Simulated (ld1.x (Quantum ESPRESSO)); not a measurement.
**A TM potential for Pb, from input to tests**

Task: generate the file, and judge it by its errors in other configurations, its logarithmic derivatives, its ghosts and its cutoff.

Program: ld1.x (Quantum ESPRESSO) 7.5. Reference atom: PBEsol, scalar-relativistic, spherical and spin-unpolarised. All values are calculated.

### Step 1. Starting point

The settings as typed:

| Property | Result |
| --- | --- |
| element | lead (Pb, Z = 82) |
| type | norm-conserving Troullier–Martins (Kleinman–Bylander form) |
| frozen core | [Xe] 4f14 5d10 |
| valence charge | 4 |
| reference configuration | 6s2 6p2 |
| partial waves | 6s (bound): rc 1.75 bohr; 6d channel at -0.15 Ry: rc 2.75 bohr; 6p (bound): rc 2.55 bohr |
| local potential | the p channel |
| core correction | Bessel-smoothed model core inside 1.05 bohr |

An earlier all-electron run gives the scale for the radii.

All-electron outer shells of the reference configuration (PBEsol, scalar-relativistic, ld1.x):

| shell | level (eV) | outermost node (bohr) | outermost maximum (bohr) |
| --- | --- | --- | --- |
| 5p | -85.81 | 0.49 | 0.88 |
| 5d | -21.16 | 0.52 | 1.07 |
| 6s | -12.10 | 1.01 | 1.95 |
| 6p | -3.52 | 1.18 | 2.63 |

### Step 2. Generation

The input, Pb.in:

```
 &input
   title='Pb', zed=82., rel=1, dft='PBESOL', iswitch=3,
   config='[Xe] 4f14 5d10 6s2 6p2 6d-2',
   nld=3, rlderiv=3.00, eminld=-3.0, emaxld=5.0, deld=0.02
 /
 &inputp
   pseudotype=2, tm=.true., lloc=1,
   nlcc=.true., new_core_ps=.true., rcore=1.05,
   file_pseudopw='Pb.UPF', file_wfcaegen='ae.wfc', file_wfcncgen='nc.wfc', file_beta='beta', file_chi='chi'
 /
3
6S  1  0   2.00   0.00  1.75  1.75  0.0
6D  3  2  -2.00  -0.15  2.75  2.75  0.0
6P  2  1   2.00   0.00  2.55  2.55  0.0
 &test
   configts(1)='6s2 6p2'
 /
```

Command:

```bash
$ ld1.x < Pb.in > Pb.out
```

Output in Pb.out (without the banner and most projector matrices):

```text
     Program LD1 v.7.5
     --------------------------- All-electron run ----------------------------

     Pb
     scalar relativistic calculation

     atomic number is 82.00
     dft =PBESOL   lsd =0 sic =0 latt =0  beta=0.20 tr2=1.0E-14
     Exchange-correlation= PBESOL
                           (   1   4  10   8   0   0   0)
     mesh =1281 r(mesh) =  98.81810 a.u. xmin = -7.00 dx = 0.01250
     1 Ry =  13.60569312 eV, c = 137.03599908

     n l     nl                  e(Ry)          e(Ha)          e(eV)
     1 0     1S 1( 2.00)     -6475.8398     -3237.9199    -88108.2894
     2 0     2S 1( 2.00)     -1158.2906      -579.1453    -15759.3463
     2 1     2P 1( 6.00)      -993.4785      -496.7393    -13516.9642
     3 0     3S 1( 2.00)      -278.0358      -139.0179     -3782.8705
     3 1     3P 1( 6.00)      -230.7929      -115.3964     -3140.0971
     4 0     4S 1( 2.00)       -62.9210       -31.4605      -856.0843
     4 1     4P 1( 6.00)       -47.4412       -23.7206      -645.4706
     3 2     3D 1(10.00)      -182.6366       -91.3183     -2484.8977
     5 0     5S 1( 2.00)       -10.5977        -5.2989      -144.1891
     5 1     5P 1( 6.00)        -6.3071        -3.1535       -85.8118
     4 2     4D 1(10.00)       -29.5398       -14.7699      -401.9099
     4 3     4F 1(14.00)        -9.7707        -4.8854      -132.9376
     5 2     5D 1(10.00)        -1.5553        -0.7777       -21.1611
     6 0     6S 1( 2.00)        -0.8890        -0.4445       -12.0953
     6 1     6P 1( 2.00)        -0.2584        -0.1292        -3.5161

     final scf error:  4.7E-15 reached in  25 iterations

     Etot =  -41752.642117 Ry,  -20876.321058 Ha, -568073.635715 eV

     Ekin =   47205.166337 Ry,   23602.583169 Ha,  642259.007003 eV
     Encl = -104274.700598 Ry,  -52137.350299 Ha,-1418729.576833 eV
     Eh   =   16078.524406 Ry,    8039.262203 Ha,  218759.468933 eV
     Exc  =    -761.632261 Ry,    -380.816131 Ha,  -10362.534819 eV

     normalization and overlap integrals

     s(1S/1S) =  1.000000  <r> =   0.0160  <r2> =    0.0004  r(max) =   0.0099
     s(2S/2S) =  1.000000  <r> =   0.0676  <r2> =    0.0054  r(max) =   0.0575
     s(2P/2P) =  1.000000  <r> =   0.0614  <r2> =    0.0046  r(max) =   0.0476
     s(3S/3S) =  1.000000  <r> =   0.1746  <r2> =    0.0349  r(max) =   0.1622
     s(3P/3P) =  1.000000  <r> =   0.1765  <r2> =    0.0361  r(max) =   0.1622
     s(4S/4S) =  1.000000  <r> =   0.3843  <r2> =    0.1666  r(max) =   0.3609
     s(4P/4P) =  1.000000  <r> =   0.4101  <r2> =    0.1911  r(max) =   0.3842
     s(3D/3D) =  1.000000  <r> =   0.1600  <r2> =    0.0299  r(max) =   0.1311
     s(5S/5S) =  1.000000  <r> =   0.8531  <r2> =    0.8155  r(max) =   0.7932
     s(5P/5P) =  1.000000  <r> =   0.9769  <r2> =    1.0767  r(max) =   0.8766
     s(4D/4D) =  1.000000  <r> =   0.4311  <r2> =    0.2145  r(max) =   0.3890
     s(4F/4F) =  1.000000  <r> =   0.4539  <r2> =    0.2467  r(max) =   0.3476
     s(5D/5D) =  1.000000  <r> =   1.3058  <r2> =    1.9891  r(max) =   1.0707
     s(6S/6S) =  1.000000  <r> =   2.3081  <r2> =    6.0559  r(max) =   1.9509
     s(6P/6P) =  1.000000  <r> =   3.3518  <r2> =   13.1304  r(max) =   2.6334

     ------------------------ End of All-electron run ------------------------

     --------------------- Generating NC pseudopotential ---------------------

      Generating local pot.: lloc=1, matching radius rcloc =   2.5500

      Computing core charge for nlcc:

       r > 1.06 : true rho core
      Core charge pseudized with two Bessel functions
      Integrated core pseudo-charge :  27.63

      Wfc   6S  rcut= 1.765  Using Troullier-Martins method

      Wfc   6D  rcut= 2.768  Using Troullier-Martins method

     ------------------- End of pseudopotential generation -------------------

     [... the all-electron block is printed once more ...]


     Computing logarithmic derivative in   3.00282
     Computing logarithmic derivative in   3.00282
     Computing the partial wave expansion
     R is outside the sphere for l=    0 j= 0.00
       no projector for channel:   1
     R is outside the sphere for l=    2 j= 0.00

     ---------------------- Testing the pseudopotential ----------------------

     Pb
     scalar relativistic calculation

     atomic number is 82.00   valence charge is  4.00
     dft =PBESOL   lsd =0 sic =0 latt =0  beta=0.20 tr2=1.0E-14
     mesh =1281 r(mesh) =  98.81810 xmin = -7.00 dx = 0.01250

     n l     nl             e AE (Ry)        e PS (Ry)    De AE-PS (Ry)
     1 0     6S   1( 2.00)       -0.88899       -0.88899        0.00000
     2 1     6P   1( 2.00)       -0.25843       -0.25843        0.00000

     eps = 6.3E-15  iter =  8

     Etot =  -41752.642117 Ry,  -20876.321058 Ha, -568073.635715 eV
     Etotps =   -66.431572 Ry,     -33.215786 Ha,    -903.847588 eV

     Ekin =       2.128649 Ry,       1.064324 Ha,      28.961739 eV
     Encl =     -10.971926 Ry,      -5.485963 Ha,    -149.280651 eV
     Ehrt =       5.138851 Ry,       2.569425 Ha,      69.917627 eV
     Ecxc =     -62.063066 Ry,     -31.031533 Ha,    -844.411028 eV
     (Ecc =     -59.303134 Ry,     -29.651567 Ha,    -806.860237 eV)
     Epseu=      -0.664080 Ry,      -0.332040 Ha,      -9.035274 eV

     ---------------------- End of pseudopotential test ----------------------
```

It took 1.6 s on 1 thread of Neoverse-V1, shared host. This counts the later configuration tests of the new file too.

All-electron and pseudo partial waves u(r) = r·R(r), from the program's wave files:

```tsv
r (bohr)	6p AE	6p PS
0.138	-0.1096	0.0022
0.275	0.1408	0.0090
0.413	0.0891	0.0206
0.550	-0.1137	0.0372
0.688	-0.2412	0.0595
0.825	-0.2537	0.0880
0.963	-0.1846	0.1234
1.100	-0.0748	0.1655
1.238	0.0483	0.2147
1.375	0.1660	0.2692
1.513	0.2714	0.3277
1.650	0.3599	0.3863
1.788	0.4325	0.4424
1.925	0.4890	0.4916
2.062	0.5316	0.5319
2.200	0.5625	0.5624
2.338	0.5830	0.5830
2.475	0.5947	0.5947
2.613	0.5993	0.5993
2.750	0.5980	0.5980
2.888	0.5920	0.5920
3.025	0.5821	0.5821
3.162	0.5692	0.5692
3.300	0.5538	0.5538
3.438	0.5366	0.5366
3.575	0.5183	0.5183
```

### Step 3. Transferability test

The input, Pb.test.in:

```
 &input
   title='Pb', zed=82., rel=1, dft='PBESOL', iswitch=2,
   config='[Xe] 4f14 5d10 6s2 6p2 6d-2'
 /
 &test
   file_pseudo='Pb.UPF', nconf=8,
   configts(1)='6s2 6p2',
   configts(2)='6s2 6p1',
   configts(3)='6s2 6p0',
   configts(4)='6s1 6p0',
   configts(5)='6s0 6p4',
   configts(6)='6s2 6p2.3',
   configts(7)='6s1 6p3',
   configts(8)='6s1 6p2'
 /
```

Command:

```bash
$ ld1.x < Pb.test.in > Pb.test.out
```

Pb.test.out, the pseudopotential blocks:

```text
     ---------------------- Testing the pseudopotential ----------------------

     Pb
     scalar relativistic calculation

     atomic number is 82.00   valence charge is  4.00
     dft =PBESOL   lsd =0 sic =0 latt =0  beta=0.20 tr2=1.0E-14
     mesh =1281 r(mesh) =  98.81810 xmin = -7.00 dx = 0.01250

     n l     nl             e AE (Ry)        e PS (Ry)    De AE-PS (Ry)
     1 0     6S   1( 2.00)       -0.88899       -0.88899        0.00000
     2 1     6P   1( 2.00)       -0.25843       -0.25843        0.00000

     eps = 7.5E-15  iter =  8

     Etot =  -41752.642117 Ry,  -20876.321058 Ha, -568073.635714 eV
     Etotps =   -66.431573 Ry,     -33.215786 Ha,    -903.847589 eV

     Ekin =       2.128648 Ry,       1.064324 Ha,      28.961737 eV
     Encl =     -10.971926 Ry,      -5.485963 Ha,    -149.280652 eV
     Ehrt =       5.138851 Ry,       2.569425 Ha,      69.917627 eV
     Ecxc =     -62.063066 Ry,     -31.031533 Ha,    -844.411028 eV
     (Ecc =     -59.303134 Ry,     -29.651567 Ha,    -806.860237 eV)
     Epseu=      -0.664080 Ry,      -0.332040 Ha,      -9.035274 eV

     ---------------------- End of pseudopotential test ----------------------

     ---------------------- Testing the pseudopotential ----------------------

     Pb
     [...]
     n l     nl             e AE (Ry)        e PS (Ry)    De AE-PS (Ry)
     1 0     6S   1( 2.00)       -1.41923       -1.42447        0.00524  !
     2 1     6P   1( 1.00)       -0.72590       -0.72895        0.00305

     eps = 5.0E-17  iter =  7

     Etot =  -41752.157179 Ry,  -20876.078590 Ha, -568067.037802 eV
     Etotps =   -65.945317 Ry,     -32.972659 Ha,    -897.231747 eV
     dEtot_ae =       0.484938 Ry
     dEtot_ps =       0.486255 Ry,   Delta E=      -0.001318 Ry

     [...]
     ---------------------- End of pseudopotential test ----------------------

     ---------------------- Testing the pseudopotential ----------------------

     Pb
     [...]
     n l     nl             e AE (Ry)        e PS (Ry)    De AE-PS (Ry)
     1 0     6S   1( 2.00)       -2.02284       -2.04206        0.01922  !
     2 1     6P   1( 0.00)       -1.26054       -1.27382        0.01327  !

     eps = 1.2E-17  iter =  7

     Etot =  -41751.168859 Ry,  -20875.584430 Ha, -568053.591022 eV
     Etotps =   -64.949132 Ry,     -32.474566 Ha,    -883.677953 eV
     dEtot_ae =       1.473258 Ry
     dEtot_ps =       1.482441 Ry,   Delta E=      -0.009183 Ry

     [...]
     ---------------------- End of pseudopotential test ----------------------

     ---------------------- Testing the pseudopotential ----------------------

     Pb
     [...]
     n l     nl             e AE (Ry)        e PS (Ry)    De AE-PS (Ry)
     1 0     6S   1( 1.00)       -2.75912       -2.81498        0.05586  !
     2 1     6P   1( 0.00)       -1.91227       -1.95194        0.03967  !

     eps = 6.5E-15  iter =  7

     Etot =  -41748.781689 Ry,  -20874.390844 Ha, -568021.111919 eV
     Etotps =   -62.524784 Ry,     -31.262392 Ha,    -850.693017 eV
     dEtot_ae =       3.860428 Ry
     dEtot_ps =       3.906789 Ry,   Delta E=      -0.046361 Ry

     [...]
     ---------------------- End of pseudopotential test ----------------------

     ---------------------- Testing the pseudopotential ----------------------

     Pb
     [...]
     n l     nl             e AE (Ry)        e PS (Ry)    De AE-PS (Ry)
     1 0     6S   1( 0.00)       -1.04425       -1.05863        0.01438  !
     2 1     6P   1( 4.00)       -0.36017       -0.36305        0.00288

     eps = 2.8E-15  iter = 10

     Etot =  -41751.326081 Ry,  -20875.663040 Ha, -568055.730129 eV
     Etotps =   -65.103892 Ry,     -32.551946 Ha,    -885.783578 eV
     dEtot_ae =       1.316036 Ry
     dEtot_ps =       1.327680 Ry,   Delta E=      -0.011644 Ry

     [...]
     ---------------------- End of pseudopotential test ----------------------

     ---------------------- Testing the pseudopotential ----------------------

     Pb
     [...]
     n l     nl             e AE (Ry)        e PS (Ry)    De AE-PS (Ry)
     1 0     6S   1( 2.00)       -0.75180       -0.75139       -0.00041
     2 1     6P   1( 2.30)       -0.13758       -0.13745       -0.00012

     eps = 3.2E-15  iter = 13

     Etot =  -41752.701204 Ry,  -20876.350602 Ha, -568074.439640 eV
     Etotps =   -66.490663 Ry,     -33.245332 Ha,    -904.651557 eV
     dEtot_ae =      -0.059087 Ry
     dEtot_ps =      -0.059091 Ry,   Delta E=       0.000003 Ry

     [...]
     ---------------------- End of pseudopotential test ----------------------

     ---------------------- Testing the pseudopotential ----------------------

     Pb
     [...]
     n l     nl             e AE (Ry)        e PS (Ry)    De AE-PS (Ry)
     1 0     6S   1( 1.00)       -0.97064       -0.97765        0.00701  !
     2 1     6P   1( 3.00)       -0.31208       -0.31343        0.00134

     eps = 1.5E-15  iter = 12

     Etot =  -41751.997463 Ry,  -20875.998731 Ha, -568064.864749 eV
     Etotps =   -65.783958 Ry,     -32.891979 Ha,    -895.036340 eV
     dEtot_ae =       0.644654 Ry
     dEtot_ps =       0.647615 Ry,   Delta E=      -0.002961 Ry

     [...]
     ---------------------- End of pseudopotential test ----------------------

     ---------------------- Testing the pseudopotential ----------------------

     Pb
     [...]
     n l     nl             e AE (Ry)        e PS (Ry)    De AE-PS (Ry)
     1 0     6S   1( 1.00)       -1.50430       -1.51829        0.01399  !
     2 1     6P   1( 2.00)       -0.78957       -0.79563        0.00606  !

     eps = 1.6E-16  iter =  7

     Etot =  -41751.453185 Ry,  -20875.726593 Ha, -568057.459479 eV
     Etotps =   -65.236149 Ry,     -32.618074 Ha,    -887.583021 eV
     dEtot_ae =       1.188931 Ry
     dEtot_ps =       1.195424 Ry,   Delta E=      -0.006492 Ry

     [...]
     ---------------------- End of pseudopotential test ----------------------
```

Excitation and ionisation energies from 6s2 6p2, with the error of the potential.

| valence configuration | charge | ΔE all-electron (eV) | error AE − PS (meV) |
| --- | --- | --- | --- |
| 6s2 6p1 | +1 | 6.598 | -18 |
| 6s2 6p0 | +2 | 20.045 | -125 |
| 6s1 6p0 | +3 | 52.524 | -631 |
| 6s0 6p4 | 0 | 17.906 | -158 |
| 6s2 6p2.3 | -0.3 | -0.804 | 0.0 |
| 6s1 6p3 | 0 | 8.771 | -40 |
| 6s1 6p2 | +1 | 16.176 | -88 |

### Step 4. Logarithmic derivatives

Taken from the files of the generation run. The phase is arctan(r·u′/u) with u = r·R, unwrapped, with energies in Ry. A pole is an energy at which the radial function vanishes at the test radius. The pseudo phase is shifted by a multiple of π to meet the all-electron one at the reference energy. Levels narrower than the energy grid can be missing from the poles. The last column is the largest difference on the grid between −1 and +1 Ry.

```tsv
channel	radius (bohr)	reference (Ry)	poles AE	poles PS	window around the reference with phases within 0.05 rad (Ry)	largest difference near zero (rad)
s	3.00	-0.89	-0.24	-0.24, 4.15	below 1.3	0.016
p	3.00	-0.26	1.12	1.08	below 2.5	0.005
d	3.00	-0.15	-1.50, 3.33	2.42	-1.2 to 0.4	0.379
```

Phases (rad) along the scan:

```tsv
E (Ry)	d AE	d PS	p AE	p PS
-3.00	1.372	-1.739	1.354	1.353
-2.52	1.348	-1.754	1.327	1.326
-2.04	1.300	-1.771	1.287	1.286
-1.56	-1.257	-1.794	1.221	1.220
-1.08	-1.795	-1.827	1.083	1.082
-0.60	-1.870	-1.877	0.641	0.639
-0.12	-1.968	-1.968	-0.783	-0.783
0.36	-2.163	-2.192	-1.349	-1.351
0.84	-2.742	-3.121	-1.516	-1.521
1.32	-3.902	-4.293	-1.603	-1.611
1.80	-4.384	-4.579	-1.668	-1.683
2.28	-4.557	-4.691	-1.733	-1.764
2.76	-4.645	-4.757	-1.820	-1.898
3.24	-4.703	-4.809	-1.978	-2.264
3.72	-4.750	-4.859	-2.420	-3.637
4.20	-4.793	-4.916	-3.663	-4.342
4.68	-4.842	-4.993	-4.284	-4.527
```

### Step 5. Plane-wave convergence, by spherical Bessel functions

A separate test, outside the generator: the pseudo-atom's Hamiltonian at the reference potential is diagonalised in spherical Bessel functions j_l(qr) that vanish at 20 bohr, with q² up to the cutoff.

All-electron valence levels (Ry): 6s -0.8890, 6p -0.2584. The lowest levels of each channel (Ry) by cutoff; the last column sums, over occupied levels, occupation times the distance from the level at 400 Ry. A positive value at high cutoff is not a bound level.

```tsv
cutoff (Ry)	s #1	d #1	p #1	f #1	Σ f·Δε (mRy)
8	-0.8638	0.0379	-0.2534	0.1039	60.5
12	-0.8707	-0.0655	-0.2578	0.1039	37.7
18	-0.8781	-3.1518	-0.2581	0.1039	22.4
25	-0.8856	-4.7182	-0.2584	0.1039	6.9
30	-0.8870	-5.2222	-0.2584	0.1039	4.0
40	-0.8875	-5.6762	-0.2584	0.1039	2.9
50	-0.8886	-5.7386	-0.2584	0.1039	0.8
60	-0.8888	-5.7394	-0.2584	0.1039	0.5
400	-0.8890	-5.7415	-0.2584	0.1039	0.0
```

The sum stays within 10 mRy from 25 Ry and within 1 mRy from 50 Ry. The sum leaves out empty levels, which can need more. Ghost test: ghost state, bound below the all-electron valence or empty levels of the same l: d at -78.1 eV.

### Step 6. Results

| quantity | value |
| --- | --- |
| cutoffs for 10 and 1 mRy, occupied levels | 25 Ry and 50 Ry |
| bound ghosts | d at -78.12 eV |
| largest test error (AE − PS) | -631 meV, for 6s1 6p0 |
| largest phase difference near zero energy, channels read | 0.379 rad |

What this shows: A bound ghost (d) makes it unfit for use: electrons can fall into a state that the atom doesn't have. The worst unpolarised test, 6s1 6p0, is off by 631 meV on 52.5 eV; by total energies transferability rates as poor. That test lies far up in energy; among those under 40 eV, nearer to bonding, the largest error is 158 meV. By its cutoff, 25 Ry for the looser tolerance, it is soft on the atom at that tolerance. The slowest occupied level is 6s: taken alone it needs 45 Ry to come within 1 mRy, against 12 Ry for 6p. Of the channels read, d scatters worst near zero energy, by up to 0.38 rad. These are tests on the free atom; a crystal test is still owed.
